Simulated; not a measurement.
# C7H6I radical: geometry at several levels

Wanted for C7H6I radical: geometry at several levels. Spin multiplicity 2.

Method: the levels named in each step.

## (1) The structure to begin with

Bond lengths: C1–C2 1.374 Å, C2–C3 1.429 Å, C3–C4 1.368 Å, C4–C5 1.394 Å, C5–C6 1.389 Å, C2–C7 1.426 Å, C6–C7 1.374 Å, C7–I8 2.118 Å, C1–H9 1.075 Å, C1–H10 1.075 Å, C3–H11 1.080 Å, C4–H12 1.080 Å, C5–H13 1.079 Å, C6–H14 1.080 Å. Angles (14 of 21 angles, heavy atoms first): C1–C2–C3 120.0°, C1–C2–C7 124.5°, C3–C2–C7 115.5°, C2–C3–C4 122.2°, C3–C4–C5 120.3°, C4–C5–C6 119.7°, C5–C6–C7 120.5°, C2–C7–C6 121.9°, C2–C7–I8 120.6°, C6–C7–I8 117.5°, C2–C1–H9 122.4°, C2–C1–H10 120.4°, C2–C3–H11 117.3°, C4–C3–H11 120.5°.

Coordinates:

```xyz
14

C    -1.0937   -2.1936   -0.4705
C     0.2056   -1.7463   -0.4626
C     1.2724   -2.6442   -0.7774
C     2.5814   -2.2477   -0.7822
C     2.9174   -0.9294   -0.4776
C     1.9155   -0.0196   -0.1651
C     0.5979   -0.4098   -0.1558
I    -0.8523    1.0518    0.3385
H    -1.9251   -1.5530   -0.2402
H    -1.3149   -3.2172   -0.7126
H     1.0083   -3.6641   -1.0135
H     3.3602   -2.9557   -1.0238
H     3.9478   -0.6106   -0.4808
H     2.1788    1.0007    0.0707
```

## (2) A rough first relaxation, PBE-D4/def2-SVP

This run stands in another session on the same molecule. It ended at:

```xyz
14

C    -1.1322   -2.2079   -0.4702
C     0.1984   -1.7487   -0.4622
C     1.2718   -2.6536   -0.7792
C     2.6032   -2.2546   -0.7872
C     2.9420   -0.9222   -0.4767
C     1.9292    0.0020   -0.1597
C     0.5911   -0.3977   -0.1518
I    -0.8649    1.0693    0.3391
H    -1.9712   -1.5402   -0.2324
H    -1.3496   -3.2567   -0.7183
H     1.0056   -3.6944   -1.0209
H     3.3917   -2.9806   -1.0365
H     3.9926   -0.5956   -0.4793
H     2.1918    1.0419    0.0824
```

## (3) Relaxation, HF/def2-SVP

The input, input.yaml:

```yaml
crystal:
  periodic: [false, false, false]
  atoms:
    - { symbol: C, position_ang: [-1.13215462, -2.20792871, -0.47020432] }
    - { symbol: C, position_ang: [0.19842042, -1.74866451, -0.46222437] }
    - { symbol: C, position_ang: [1.27175485, -2.65364159, -0.77919666] }
    - { symbol: C, position_ang: [2.60316377, -2.25457971, -0.78717417] }
    - { symbol: C, position_ang: [2.94202095, -0.92216176, -0.47665163] }
    - { symbol: C, position_ang: [1.92921785, 0.00204686, -0.15971645] }
    - { symbol: C, position_ang: [0.59111481, -0.39765321, -0.15175192] }
    - { symbol: I, position_ang: [-0.86488172, 1.06930401, 0.3391422] }
    - { symbol: H, position_ang: [-1.97123522, -1.54017446, -0.23244842] }
    - { symbol: H, position_ang: [-1.34962214, -3.25667019, -0.71831124] }
    - { symbol: H, position_ang: [1.00556031, -3.69438178, -1.02089351] }
    - { symbol: H, position_ang: [3.39167152, -2.98058436, -1.03645271] }
    - { symbol: H, position_ang: [3.99257205, -0.59556393, -0.47925302] }
    - { symbol: H, position_ang: [2.19180717, 1.04186334, 0.08235622] }
magnetization:
  spin_polarized: true
  initial_magnetization: 1
basis:
  gaussian: { orbitals: def2-SVP }
hamiltonian:
  xc: hf
relax:
  f_tol: 0.004
  max_steps: 150
```

Started as:

```
$ dft run input.yaml --threads 4 --pin off --max-ram 10240MiB --backend cpu --events-out ev --progress --plain --runs-dir out
```

Log, cut to the lines that bear on the results:

```text
Warning: RAYON_NUM_THREADS=4 ignored (pool sized by the plan → 4); use --threads N
[...]
Functional definition: HF
[...]
1881 factors; integrals over basis functions are off by at most 3.8e-4 eV
[...]
mean field -15374.48821757 eV, -565.0020207932 hartree, gradient 1.5e-5 eV, S^2 1.420292; 2 other end points of the search recorded, 0 dependent functions left out
[...]
reference -15374.48821757 eV, -565.0020207932 hartree; 37, 36 occupied and 117, 118 virtual orbitals, 1881 factors
relax step   1: F+E_penalty+E_count = -15374.48821757 eV  Δ(F+E_penalty+E_count) = +0.000e0 eV  max|allowed force component| = 6.783e-1 eV/Å  Δτ_max = 0.0000 Å  (92 SCF iters, accepted)
[...]
relax step   4: F+E_penalty+E_count = -15374.53365190 eV  Δ(F+E_penalty+E_count) = -2.111e-4 eV  max|allowed force component| = 2.047e-2 eV/Å  Δτ_max = 0.0067 Å  (38 SCF iters, accepted)
[...]
relax step   5: F+E_penalty+E_count = -15374.53366441 eV  Δ(F+E_penalty+E_count) = -1.251e-5 eV  max|allowed force component| = 1.773e-3 eV/Å  Δτ_max = 0.0010 Å  (27 SCF iters, accepted)
1881 factors; integrals over basis functions are off by at most 3.8e-4 eV
[...]
mean field -15374.53366441 eV, -565.0036909337 hartree, gradient 2.3e-5 eV, S^2 1.411119; 3 other end points of the search recorded, 0 dependent functions left out
[...]
reference -15374.53366441 eV, -565.0036909337 hartree; 37, 36 occupied and 117, 118 virtual orbitals, 1881 factors
Total energy: -15374.53366441 eV, -565.0036909337 hartree
Atom 0 at    -1.125964    -2.210544    -0.471265 Å, force    -0.000400    -0.000748    -0.000203 eV/Å
Atom 1 at     0.199984    -1.743682    -0.461160 Å, force     0.000278    -0.000224     0.000254 eV/Å
Atom 2 at     1.266934    -2.650189    -0.778148 Å, force    -0.000685     0.000722     0.000101 eV/Å
Atom 3 at     2.598664    -2.252756    -0.786135 Å, force    -0.000009     0.001199     0.000128 eV/Å
Atom 4 at     2.937950    -0.924771    -0.477109 Å, force     0.000237    -0.000645    -0.000116 eV/Å
Atom 5 at     1.927363    -0.002029    -0.160570 Å, force    -0.000836    -0.000472    -0.000202 eV/Å
Atom 6 at     0.586869    -0.394546    -0.150611 Å, force     0.001773     0.000487    -0.000200 eV/Å
Atom 7 at    -0.844595     1.087268     0.342055 Å, force    -0.000450     0.000360     0.000136 eV/Å
Atom 8 at    -1.965742    -1.574220    -0.241338 Å, force     0.000154    -0.000207    -0.000054 eV/Å
Atom 9 at    -1.327742    -3.244169    -0.716894 Å, force    -0.000073    -0.000030    -0.000011 eV/Å
Atom 10 at     1.009958    -3.673863    -1.016759 Å, force    -0.000083    -0.000401    -0.000075 eV/Å
Atom 11 at     3.372680    -2.968020    -1.030776 Å, force    -0.000229    -0.000064     0.000131 eV/Å
Atom 12 at     3.971442    -0.605494    -0.480579 Å, force     0.000028     0.000122     0.000023 eV/Å
Atom 13 at     2.191609     1.018226     0.076512 Å, force     0.000296    -0.000099     0.000088 eV/Å
Dipole moment:     0.221379    -0.253913    -0.082492 e Å
```

Wall time 36 s (4 threads of Arm Neoverse V1, shared host); peak memory 0.74 GiB.

Step by step:

| step | energy from step 1 (eV) | largest force component (eV/Å) |
| --- | --- | --- |
| 1 | 0.0000 | 0.6783 |
| 2 | -0.0414 | 0.1450 |
| 3 | -0.0452 | 0.0424 |
| 4 | -0.0454 | 0.0205 |
| 5 | -0.0454 | 0.0018 |

Step 1 is the start.

Before: Bond lengths: C1–C2 1.408 Å, C2–C3 1.439 Å, C3–C4 1.390 Å, C4–C5 1.409 Å, C5–C6 1.407 Å, C2–C7 1.441 Å, C6–C7 1.397 Å, C7–I8 2.124 Å, C1–H9 1.098 Å, C1–H10 1.099 Å, C3–H11 1.101 Å, C4–H12 1.100 Å, C5–H13 1.100 Å, C6–H14 1.099 Å. Angles (14 of 21 angles, heavy atoms first): C1–C2–C3 119.9°, C1–C2–C7 124.4°, C3–C2–C7 115.7°, C2–C3–C4 122.3°, C3–C4–C5 120.0°, C4–C5–C6 119.8°, C5–C6–C7 120.2°, C2–C7–C6 121.9°, C2–C7–I8 120.7°, C6–C7–I8 117.4°, C2–C1–H9 121.5°, C2–C1–H10 120.0°, C2–C3–H11 117.5°, C4–C3–H11 120.1°.

After: Bond lengths: C1–C2 1.406 Å, C2–C3 1.435 Å, C3–C4 1.390 Å, C4–C5 1.405 Å, C5–C6 1.405 Å, C2–C7 1.437 Å, C6–C7 1.397 Å, C7–I8 2.118 Å, C1–H9 1.078 Å, C1–H10 1.081 Å, C3–H11 1.082 Å, C4–H12 1.082 Å, C5–H13 1.082 Å, C6–H14 1.080 Å. Angles (14 of 21 angles, heavy atoms first): C1–C2–C3 119.3°, C1–C2–C7 124.5°, C3–C2–C7 116.1°, C2–C3–C4 122.2°, C3–C4–C5 120.0°, C4–C5–C6 119.8°, C5–C6–C7 120.5°, C2–C7–C6 121.4°, C2–C7–I8 121.7°, C6–C7–I8 117.0°, C2–C1–H9 122.5°, C2–C1–H10 119.7°, C2–C3–H11 118.0°, C4–C3–H11 119.8°.

## (4) Relaxation, LDA/def2-SVP

input.yaml, as its differences from that of step 3:

```diff
@@ -23,3 +23,3 @@
 hamiltonian:
-  xc: hf
+  xc: lda
 relax:
```

Started as:

```
$ dft run input.yaml --threads 4 --pin off --max-ram 10240MiB --backend cpu --events-out ev --progress --plain --runs-dir out
```

Log, cut to the lines that bear on the results:

```text
Warning: RAYON_NUM_THREADS=4 ignored (pool sized by the plan → 4); use --threads N
[...]
Functional definition: SPW92
[...]
1770 factors; their error is unknown
[...]
mean field -15371.64418070 eV, -564.8975043661 hartree, gradient 1.3e-5 eV, S^2 0.756292; 0 other end points of the search recorded, 0 dependent functions left out
[...]
reference -15371.64421369 eV, -564.8975055785 hartree; 37, 36 occupied and 117, 118 virtual orbitals, 1770 factors
relax step   1: F+E_penalty+E_count = -15371.64418070 eV  Δ(F+E_penalty+E_count) = +0.000e0 eV  max|allowed force component| = 7.001e-1 eV/Å  Δτ_max = 0.0000 Å  (40 SCF iters, accepted)
[...]
relax step   5: F+E_penalty+E_count = -15371.67412313 eV  Δ(F+E_penalty+E_count) = -6.977e-6 eV  max|allowed force component| = 6.219e-3 eV/Å  Δτ_max = 0.0005 Å  (25 SCF iters, accepted)
[...]
Atom 4 at     2.927860    -0.924628    -0.476258 Å, force     0.000042     0.000292    -0.000040 eV/Å
Atom 5 at     1.921218    -0.007807    -0.161564 Å, force     0.000062    -0.000022     0.000168 eV/Å
Atom 6 at     0.593573    -0.405303    -0.153932 Å, force    -0.000207    -0.000003     0.000036 eV/Å
Atom 7 at    -0.854358     1.029409     0.328131 Å, force     0.000057     0.000007     0.000008 eV/Å
Atom 8 at    -1.948310    -1.517917    -0.228420 Å, force     0.000055    -0.000008    -0.000017 eV/Å
Atom 9 at    -1.334427    -3.248910    -0.717542 Å, force    -0.000039     0.000087     0.000043 eV/Å
Atom 10 at     0.998402    -3.687864    -1.019377 Å, force    -0.000066    -0.000066    -0.000036 eV/Å
Atom 11 at     3.382501    -2.976748    -1.033750 Å, force     0.000081     0.000143    -0.000058 eV/Å
Atom 12 at     3.980970    -0.596807    -0.479128 Å, force     0.000007    -0.000056     0.000006 eV/Å
Atom 13 at     2.179922     1.036353     0.082134 Å, force    -0.000076    -0.000021    -0.000107 eV/Å
Dipole moment:     0.191076    -0.180399    -0.061337 e Å
```

Wall time 16 s (4 threads of Arm Neoverse V1, shared host); peak memory 0.26 GiB.

Step by step:

```
step  E - E(step 1) (eV)  largest force component (eV/Å)
   1              0.0000                          0.7001
   2             -0.0274                          0.1998
   3             -0.0298                          0.0383
   4             -0.0299                          0.0127
   5             -0.0299                          0.0062
   6             -0.0299                          0.0004
```

Step 1 is the start.

Before: Bond lengths: C1–C2 1.408 Å, C2–C3 1.439 Å, C3–C4 1.390 Å, C4–C5 1.409 Å, C5–C6 1.407 Å, C2–C7 1.441 Å, C6–C7 1.397 Å, C7–I8 2.124 Å, C1–H9 1.098 Å, C1–H10 1.099 Å, C3–H11 1.101 Å, C4–H12 1.100 Å, C5–H13 1.100 Å, C6–H14 1.099 Å. Angles (14 of 21 angles, heavy atoms first): C1–C2–C3 119.9°, C1–C2–C7 124.4°, C3–C2–C7 115.7°, C2–C3–C4 122.3°, C3–C4–C5 120.0°, C4–C5–C6 119.8°, C5–C6–C7 120.2°, C2–C7–C6 121.9°, C2–C7–I8 120.7°, C6–C7–I8 117.4°, C2–C1–H9 121.5°, C2–C1–H10 120.0°, C2–C3–H11 117.5°, C4–C3–H11 120.1°.

After: Bond lengths: C1–C2 1.393 Å, C2–C3 1.429 Å, C3–C4 1.380 Å, C4–C5 1.401 Å, C5–C6 1.397 Å, C2–C7 1.431 Å, C6–C7 1.386 Å, C7–I8 2.095 Å, C1–H9 1.103 Å, C1–H10 1.103 Å, C3–H11 1.104 Å, C4–H12 1.103 Å, C5–H13 1.103 Å, C6–H14 1.103 Å. Angles (14 of 21 angles, heavy atoms first): C1–C2–C3 120.1°, C1–C2–C7 124.2°, C3–C2–C7 115.7°, C2–C3–C4 122.4°, C3–C4–C5 120.0°, C4–C5–C6 119.8°, C5–C6–C7 120.2°, C2–C7–C6 121.9°, C2–C7–I8 120.2°, C6–C7–I8 117.8°, C2–C1–H9 121.0°, C2–C1–H10 119.9°, C2–C3–H11 117.3°, C4–C3–H11 120.4°.

## (5) Relaxation, PBE-D4/def2-SVP

input.yaml, as its differences from that of step 4:

```diff
@@ -23,3 +23,4 @@
 hamiltonian:
-  xc: lda
+  xc: pbe
+  dispersion: d4
 relax:
```

Started as:

```
$ dft run input.yaml --threads 4 --pin off --max-ram 10240MiB --backend cpu --events-out ev --progress --plain --runs-dir out
```

Log, cut to the lines that bear on the results:

```text
Warning: RAYON_NUM_THREADS=4 ignored (pool sized by the plan → 4); use --threads N
[...]
Functional definition: PBE
[...]
1770 factors; their error is unknown
[...]
mean field -15441.13304202 eV, -567.4511729184 hartree, gradient 5.5e-5 eV, S^2 0.764835; 0 other end points of the search recorded, 0 dependent functions left out
[...]
reference -15441.13307748 eV, -567.4511742214 hartree; 37, 36 occupied and 117, 118 virtual orbitals, 1770 factors
relax step   1: F+E_penalty+E_count = -15441.60924923 eV  Δ(F+E_penalty+E_count) = +0.000e0 eV  max|allowed force component| = 1.946e-2 eV/Å  Δτ_max = 0.0000 Å  (41 SCF iters, accepted)
[...]
relax step   2: F+E_penalty+E_count = -15441.60927234 eV  Δ(F+E_penalty+E_count) = -2.311e-5 eV  max|allowed force component| = 8.764e-3 eV/Å  Δτ_max = 0.0014 Å  (30 SCF iters, accepted)
[...]
Atom 4 at     2.942453    -0.922107    -0.476684 Å, force     0.000305     0.000809    -0.000575 eV/Å
Atom 5 at     1.929459     0.001934    -0.159709 Å, force     0.000168     0.000212    -0.000139 eV/Å
Atom 6 at     0.591508    -0.397337    -0.151733 Å, force    -0.000970    -0.001455    -0.000835 eV/Å
Atom 7 at    -0.863954     1.070007     0.339271 Å, force    -0.000508     0.001058     0.000236 eV/Å
Atom 8 at    -1.972561    -1.541802    -0.232436 Å, force     0.000461    -0.000402    -0.000324 eV/Å
Atom 9 at    -1.347766    -3.257794    -0.718659 Å, force     0.000842     0.000686    -0.000069 eV/Å
Atom 10 at     1.004453    -3.693244    -1.021285 Å, force    -0.000131    -0.000025    -0.000021 eV/Å
Atom 11 at     3.391054    -2.981006    -1.035562 Å, force    -0.000167    -0.000550     0.000269 eV/Å
Atom 12 at     3.993018    -0.595547    -0.479830 Å, force    -0.000331     0.000022     0.000373 eV/Å
Atom 13 at     2.192189     1.041615     0.082324 Å, force     0.000039     0.000451     0.000498 eV/Å
Dipole moment:     0.183378    -0.193091    -0.063961 e Å
```

Wall time 18 s (4 threads of Arm Neoverse V1, shared host); peak memory 0.28 GiB.

Relaxation path:

| step | energy from step 1 (eV) | largest force component (eV/Å) |
| --- | --- | --- |
| 1 | 0.0000 | 0.0195 |
| 2 | 0.0000 | 0.0088 |
| 3 | 0.0000 | 0.0016 |

Step 1 is the start.

Before: Bond lengths: C1–C2 1.408 Å, C2–C3 1.439 Å, C3–C4 1.390 Å, C4–C5 1.409 Å, C5–C6 1.407 Å, C2–C7 1.441 Å, C6–C7 1.397 Å, C7–I8 2.124 Å, C1–H9 1.098 Å, C1–H10 1.099 Å, C3–H11 1.101 Å, C4–H12 1.100 Å, C5–H13 1.100 Å, C6–H14 1.099 Å. Angles (14 of 21 angles, heavy atoms first): C1–C2–C3 119.9°, C1–C2–C7 124.4°, C3–C2–C7 115.7°, C2–C3–C4 122.3°, C3–C4–C5 120.0°, C4–C5–C6 119.8°, C5–C6–C7 120.2°, C2–C7–C6 121.9°, C2–C7–I8 120.7°, C6–C7–I8 117.4°, C2–C1–H9 121.5°, C2–C1–H10 120.0°, C2–C3–H11 117.5°, C4–C3–H11 120.1°.

After: Bond lengths: C1–C2 1.408 Å, C2–C3 1.440 Å, C3–C4 1.390 Å, C4–C5 1.409 Å, C5–C6 1.407 Å, C2–C7 1.441 Å, C6–C7 1.396 Å, C7–I8 2.124 Å, C1–H9 1.099 Å, C1–H10 1.100 Å, C3–H11 1.101 Å, C4–H12 1.100 Å, C5–H13 1.100 Å, C6–H14 1.099 Å. Angles (14 of 21 angles, heavy atoms first): C1–C2–C3 119.9°, C1–C2–C7 124.5°, C3–C2–C7 115.6°, C2–C3–C4 122.4°, C3–C4–C5 120.0°, C4–C5–C6 119.8°, C5–C6–C7 120.2°, C2–C7–C6 121.9°, C2–C7–I8 120.7°, C6–C7–I8 117.4°, C2–C1–H9 121.5°, C2–C1–H10 119.9°, C2–C3–H11 117.5°, C4–C3–H11 120.1°.

## (6) The levels compared

| level | C1–C2 (Å) | C2–C3 (Å) | C2–C7 (Å) | rotational constants (MHz) | dipole (D) | CPU time |
| --- | --- | --- | --- | --- | --- | --- |
| HF/def2-SVP | 1.4058 | 1.4355 | 1.4375 | 2867.3, 720.13, 575.57 | 1.67 | 2.3 min |
| LDA/def2-SVP | 1.3927 | 1.4293 | 1.4307 | 2913.6, 735.07, 586.98 | 1.30 | 60 s |
| PBE-D4/def2-SVP | 1.4077 | 1.4396 | 1.4406 | 2860.7, 719.21, 574.72 | 1.32 | 71 s |

Constants are for the commonest isotopes at the equilibrium geometry; times are CPU times of the relaxations.

## (7) What came out

| quantity | value |
| --- | --- |
| C1–C2 at PBE-D4/def2-SVP | 1.408 Å |
| C2–C3 at PBE-D4/def2-SVP | 1.440 Å |
| C2–C7 at PBE-D4/def2-SVP | 1.441 Å |

In words: The C–C distance spreads over 0.015 Å, from LDA/def2-SVP (shortest) to PBE-D4/def2-SVP. <S²> exceeds the pure value by up to 0.66: some mean fields break spin symmetry, which blurs their results. Heavy atoms carry effective core potentials in def2 sets, and spin-orbit coupling is left out.
